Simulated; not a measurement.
# GeH7NO (built from SMILES O.[NH2][GeH3]): search for a transition state

Aim: find the saddle point of a four-centre ligand exchange that is to form Ge1–O7, N2–H6 and break Ge1–N2, H6–O7, prove it by its vibrations, and relax downhill on both sides to see what it joins.

Computed with an electronic-structure code, Gaussian basis. Level: PBE0-D4, def2-SVP first, then def2-TZVP.

152 further runs of the same task are left out: 152 set aside as unsound or not needed.

## Step 1: The starting structure

The guess: 10 atoms, charge 0, spin multiplicity 1.

Atoms are counted from 1 here; the program's logs count them from 0.

Bond lengths: Ge1–N2 2.013 Å, Ge1–H3 1.556 Å, Ge1–H4 1.489 Å, Ge1–H5 1.498 Å, Ge1–O7 2.203 Å, N2–H6 1.171 Å, N2–H8 1.012 Å, N2–H9 1.012 Å, O7–H10 0.954 Å. Angles: N2–Ge1–H3 93.5°, N2–Ge1–H4 113.6°, N2–Ge1–H5 113.6°, N2–Ge1–O7 68.1°, H3–Ge1–H4 103.5°, H3–Ge1–H5 102.6°, H3–Ge1–O7 161.3°, H4–Ge1–H5 123.6°, H4–Ge1–O7 82.2°, H5–Ge1–O7 88.3°, Ge1–N2–H6 81.9°, Ge1–N2–H8 116.3°, Ge1–N2–H9 117.9°, H6–N2–H8 114.2°, H6–N2–H9 115.6°, H8–N2–H9 109.0°, Ge1–O7–H10 128.6°.

Geometry (Å):

```xyz
10
GeH7NO
Ge   -0.6823   -0.6420   -0.3812
N     1.1844    0.0504   -0.0876
H    -0.2196   -1.7457   -1.3762
H    -1.2196   -1.4162    0.7712
H    -1.5217    0.2465   -1.2470
H     0.6227    0.7758    0.6407
O    -0.6302    0.9747    1.1144
H     1.8294   -0.5807    0.3704
H     1.6535    0.4921   -0.8683
H    -1.0165    1.8450    1.0636
```

Distances that are to change: Ge1–O7 2.20 Å, N2–H6 1.17 Å, Ge1–N2 2.01 Å, H6–O7 1.35 Å.

## Step 2: Constrained relaxation of the guess

Input file hold/in.yaml:

```yaml
crystal:
  periodic: [false, false, false]
  atoms:
    - {symbol: Ge, position_ang: [-0.682300, -0.642000, -0.381200]}
    - {symbol: N, position_ang: [1.184400, 0.050400, -0.087600]}
    - {symbol: H, position_ang: [-0.219600, -1.745700, -1.376200]}
    - {symbol: H, position_ang: [-1.219600, -1.416200, 0.771200]}
    - {symbol: H, position_ang: [-1.521700, 0.246500, -1.247000]}
    - {symbol: H, position_ang: [0.622700, 0.775800, 0.640700]}
    - {symbol: O, position_ang: [-0.630200, 0.974700, 1.114400]}
    - {symbol: H, position_ang: [1.829400, -0.580700, 0.370400]}
    - {symbol: H, position_ang: [1.653500, 0.492100, -0.868300]}
    - {symbol: H, position_ang: [-1.016500, 1.845000, 1.063600]}
basis:
  gaussian: {orbitals: def2-SVP}
hamiltonian: {xc: pbe0, dispersion: d4}
relax: {f_tol: 0.04, max_steps: 150, escape_saddle: false, constraints: [{distance: [0, 6]}, {distance: [1, 5]}, {distance: [0, 1]}, {distance: [5, 6]}]}
```

Started as:

```bash
$ dft run in.yaml --threads 4 --pin off --events-out ev --progress --plain --max-ram 9574MiB
```

The runs that follow: A starting Hessian; Saddle search in the small basis; Saddle search in triple zeta; Checking the order of the point; Relaxing after a step of 0.30 Å one way along the mode; Relaxing after a step of 0.30 Å the other way along the mode.

**Question.** What will these runs give? Wanted: imaginary mode; barrier from the start side; barrier from the end side; energy of the step; pairs that change; zero-point energy at the saddle.

As calculated:

| quantity | value |
| --- | --- |
| imaginary mode | 703i cm⁻¹ |
| barrier from the start side | 101.6 kJ/mol |
| barrier from the end side | 114.0 kJ/mol |
| energy of the step | -12.4 kJ/mol |
| pairs that change | Ge1–O7 formed, N2–H6 formed, Ge1–N2 broken, H6–O7 broken |
| zero-point energy at the saddle | 1.951 eV |

What this shows: One imaginary mode, 703i cm⁻¹, makes this a first-order saddle. The two relaxations end on the structures that were planned. At PBE0-D4/def2-TZVP the electronic barrier is 101.6 kJ/mol, about 41 kT at 298 K, and the step runs 12.4 kJ/mol downhill. A step off the saddle overshot and began above it in energy, so the link to its end is likely but not proven. The ends are the nearest minima, not always the lowest complexes.

Run times: 160 of the runs behind this (inputs of 3 to 10 atoms) took 0.15 to 77 s of wall time each (median 1.4 s), on 4 threads of Arm Neoverse V1. Of these: PBE0-D4/def2-SVP (5 runs, 10 atoms), 0.85 to 50 s each; PBE0-D4/def2-TZVP relaxation (4 runs, 3 to 7 atoms), 0.55 to 16 s each; PBE0-D4/def2-TZVP vibrational analysis (7 runs, 3 to 10 atoms), 0.6 to 77 s each; PBE0-D4/def2-TZVP (2 runs, 10 atoms), 32 to 34 s each. The times give a sense of scale, and aren't a controlled comparison. The hosts were shared, and the program was a development build.
